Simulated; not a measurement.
# interstitial B in W: molecular dynamics, part 3 of 3

The plan is to see whether the interstitial stays in its void or moves on. The start is relaxed first. Runs: 200 steps of 1 fs at constant energy, with velocities drawn for 2400 K; 300 steps of 1 fs under a Langevin thermostat at 1680 K. The host cell (bcc) has 16 atoms; the extra atom is the last.

DFT LDA, plane waves, PAW, scalar-relativistic, no spin polarisation. The steps go on from the part before.

## Step 11: Frames from the trajectory

Positions (Å) and forces (eV/Å):

```xyz
17
Lattice="6.320 0.000 0.000 0.000 6.320 0.000 0.000 0.000 6.320" Properties=species:S:1:pos:R:3:forces:R:3 pbc="T T T" time_fs=50.0 T=1712 dE=0.0882
W     0.120   -0.091    0.087   -2.442    0.857   -1.569
W     3.053   -0.063    0.059    1.625   -0.186   -0.465
W     0.021    3.165   -0.029   -0.021   -1.866    0.177
W     0.061    0.061    3.221   -1.310   -2.178   -0.468
W     1.488    1.412    1.739    0.668    0.636   -3.307
W     3.225    3.059    0.360   -0.667   -0.624   -2.764
W     3.329    0.025    3.167   -1.789   -1.221    0.440
W     4.787    1.376    1.481    1.079    1.691    0.699
W    -0.059    3.236    3.070   -0.006   -1.293    0.695
W     1.468    4.611    1.503    0.560    2.729    1.001
W     1.660    1.464    4.735   -0.541    1.329    1.052
W     3.049    3.078    2.787    2.033    0.577    1.855
W     4.747    4.786    1.627    0.758   -0.197   -0.050
W     4.872    1.610    4.599   -2.089    0.001    1.978
W     1.503    4.783    4.556    1.255   -1.192    1.798
W     4.765    4.640    4.933   -1.201    0.886   -2.399
B     2.928    3.196    4.706    2.088    0.050    1.327
17
Lattice="6.320 0.000 0.000 0.000 6.320 0.000 0.000 0.000 6.320" Properties=species:S:1:pos:R:3:forces:R:3 pbc="T T T" time_fs=100.0 T=1475 dE=0.5126
W    -0.011   -0.090    0.030   -0.786    0.126   -1.128
W     3.050   -0.045    0.009    2.111   -0.625    0.093
W     0.035    3.048    0.138   -0.255    0.747   -2.228
W    -0.063   -0.109    3.196    2.229    0.521    0.438
W     1.529    1.441    1.520   -0.306   -0.579    0.994
W     3.291    2.896    0.273   -0.284    1.608    4.668
W     3.212   -0.082    3.125   -2.402    1.040    1.246
W     4.950    1.490    1.689   -1.640   -0.506   -2.477
W     0.075    3.205    3.123   -0.049   -0.502    0.792
W     1.482    4.738    1.497    0.791   -0.661    1.070
W     1.698    1.423    4.731   -2.143    1.313   -0.227
W     3.096    3.002    2.845   -0.697    1.960   -0.950
W     4.590    4.880    1.757    2.956   -2.731   -3.128
W     4.805    1.654    4.446    1.115   -2.381    4.035
W     1.608    4.747    4.697   -0.204   -1.928    0.561
W     4.658    4.620    4.921    0.942    0.671   -0.826
B     3.239    2.941    4.773   -1.378    1.927   -2.934
17
Lattice="6.320 0.000 0.000 0.000 6.320 0.000 0.000 0.000 6.320" Properties=species:S:1:pos:R:3:forces:R:3 pbc="T T T" time_fs=150.0 T=1104 dE=1.4171
W    -0.016    0.006   -0.170   -0.867   -1.018    1.904
W     3.115   -0.025   -0.090    1.792    0.104    1.122
W     0.027    3.039    0.041    0.013    1.200   -0.044
W     0.102   -0.302    3.129   -2.626    3.101    0.717
W     1.530    1.500    1.485   -0.816   -0.332    1.238
W     3.359    2.960    0.428   -2.332    1.311   -5.879
W     2.811   -0.159    3.144    5.011    1.107   -0.113
W     4.840    1.511    1.608    1.369   -2.997    0.946
W     0.107    3.137    3.210   -0.625   -0.786   -0.771
W     1.564    4.897    1.385   -1.167   -3.402    0.613
W     1.587    1.503    4.732   -0.076    1.329   -0.699
W     3.158    3.187    2.765   -2.091   -0.901    3.627
W     4.700    4.718    1.748    3.144    2.681   -2.042
W     4.720    1.579    4.585    1.523   -2.411    0.153
W     1.664    4.613    4.882   -0.430   -1.485   -1.381
W     4.739    4.585    4.935    0.070    0.726   -1.531
B     3.268    2.953    4.693   -1.892    1.770    2.139
17
Lattice="6.320 0.000 0.000 0.000 6.320 0.000 0.000 0.000 6.320" Properties=species:S:1:pos:R:3:forces:R:3 pbc="T T T" time_fs=200.0 T=2091 dE=1.2766
W    -0.103    0.061   -0.175    1.630   -0.713    1.726
W     3.188    0.037   -0.160   -0.770   -1.286    1.479
W     0.039    3.274   -0.052   -1.430   -3.865    1.914
W     0.086   -0.186    3.226   -1.859    0.630   -0.600
W     1.501    1.485    1.494   -0.510    0.496   -0.458
W     3.299    3.060    0.257   -0.609    0.561    3.944
W     2.825   -0.049    3.053    3.573   -1.072    0.624
W     4.752    1.416    1.684    0.169    0.515   -0.984
W     0.003    2.970    3.173   -0.749    1.654   -1.460
W     1.466    4.781    1.352    1.600    0.268    1.867
W     1.524    1.674    4.715    0.915   -2.783    0.188
W     2.986    3.184    2.908    0.613    0.780   -5.282
W     4.940    4.824    1.546   -2.847   -1.078    1.050
W     4.712    1.450    4.630    1.020   -1.081    0.028
W     1.562    4.495    4.848    1.608    3.208   -2.797
W     4.716    4.534    4.801    0.091    2.601   -2.026
B     3.378    2.928    4.705   -2.446    1.165    0.785
17
Lattice="6.320 0.000 0.000 0.000 6.320 0.000 0.000 0.000 6.320" Properties=species:S:1:pos:R:3:forces:R:3 pbc="T T T" time_fs=250.0 T=2099 dE=0.9201
W    -0.036   -0.042   -0.147    0.245   -0.490    0.524
W     3.088   -0.117   -0.207    0.692   -0.009    2.373
W    -0.116    3.079   -0.116    0.553    0.205    0.602
W    -0.006   -0.080    3.220    0.879   -0.815   -1.883
W     1.479    1.292    1.431    0.696    2.740    1.220
W     3.195    3.179    0.284   -0.039   -0.424    0.737
W     3.104    0.037    3.050   -0.605   -2.346   -0.416
W     4.772    1.504    1.729   -0.675   -0.889   -4.529
W    -0.108    2.949    3.062    1.616    2.034    1.073
W     1.393    4.664    1.597   -0.063    1.779   -1.982
W     1.580    1.599    4.834    0.248   -0.316   -2.314
W     2.921    3.218    2.754    2.072   -1.482    0.844
W     5.001    4.900    1.469   -4.775   -2.444    0.536
W     4.738    1.267    4.538   -1.609    4.279    3.396
W     1.521    4.686    4.659    0.269   -0.903    0.511
W     4.611    4.627    4.575    1.368   -0.272    0.280
B     3.249    3.026    4.698   -0.871   -0.645   -0.971
17
Lattice="6.320 0.000 0.000 0.000 6.320 0.000 0.000 0.000 6.320" Properties=species:S:1:pos:R:3:forces:R:3 pbc="T T T" time_fs=300.0 T=1920 dE=-0.0530
W    -0.038   -0.160   -0.132   -1.810   -0.207    0.471
W     3.072   -0.202   -0.030    0.748    1.912   -0.146
W    -0.251    2.962   -0.062    2.166    1.834   -1.153
W    -0.002   -0.137    3.078   -0.807    1.728   -0.755
W     1.432    1.486    1.346    0.869   -0.625    2.873
W     3.124    3.336    0.361   -0.810   -3.322   -3.961
W     3.187   -0.050    3.068   -1.436    0.219   -0.919
W     4.802    1.490    1.480   -1.970   -1.732    0.915
W    -0.127    3.032    3.097    1.048   -0.099   -0.090
W     1.379    4.712    1.482   -0.032    0.060    0.790
W     1.538    1.312    4.822    0.240    2.712   -2.310
W     3.096    3.150    2.834   -0.896   -1.517   -0.685
W     4.729    4.698    1.509    2.006    2.172    0.357
W     4.687    1.406    4.684   -1.143    1.668   -0.081
W     1.428    4.716    4.559    1.221   -2.394    1.077
W     4.653    4.739    4.501   -0.411   -2.382    2.311
B     2.889    3.014    4.723    1.016   -0.028    1.306
```

Reading of run 2. Against a set 1680 K the second half averages 1724 K with a spread of 354 K (in equilibrium 17 atoms would scatter by about 333 K, over a far longer run). The farthest move is 0.54 Å, against a mean nearest distance of 2.5 Å at the start: no atom has changed site so far. The interstitial B17 strays up to 0.39 Å from where this run began and ends 0.26 Å from it (the host's drift taken out), so it has kept its site.

## Step 12: Outcome

The summary covers parts 1 to 3.

```
                                    quantity                                     value
                     relaxation of the start                   7 moves, 5.986 eV lower
                               run 1: length                         200 steps of 1 fs
     run 1: temperature, first and last step                           2400 and 1009 K
             run 1: temperature, second half           mean 1342 K, from 901 to 1666 K
        run 1: potential energy, second half  +129 meV/atom from this run's first step
   run 1: largest change of the total energy                             0.10 meV/atom
run 1: mean square displacement, second half                       B 0.048, W 0.019 Å²
                               run 2: length                         300 steps of 1 fs
     run 2: temperature, first and last step                           1581 and 1920 K
             run 2: temperature, second half           mean 1724 K, from 829 to 2264 K
        run 2: potential energy, second half   +68 meV/atom from this run's first step
run 2: mean square displacement, second half                       B 0.066, W 0.057 Å²
```

What this shows: Mean temperatures of the second halves: 1342 K, 1724 K. In the last run: the interstitial B17 strays up to 0.39 Å from where this run began and ends 0.26 Å from it (the host's drift taken out), so it has kept its site. Averages from a run of 300 fs with 17 atoms are rough. The cell holds an odd number of electrons and spin is off, so an unpaired electron is smeared over both spins. Accuracy level and mesh were kept low to afford the steps.

Wall times with 17 atoms in the input: LDA relaxation, 70 s; LDA dynamics run (2 runs), 10 to 28 min each. They ran on 2 threads of Intel Xeon Platinum 8259CL (Skylake/Cascade Lake). Launch command: `dft run input.yaml --threads 2 --pin off --max-ram 5120MiB --backend cpu --events-out ev --progress --plain --runs-dir out`. Each time covers all that its run computed. The machines were shared, and the program was a development build.
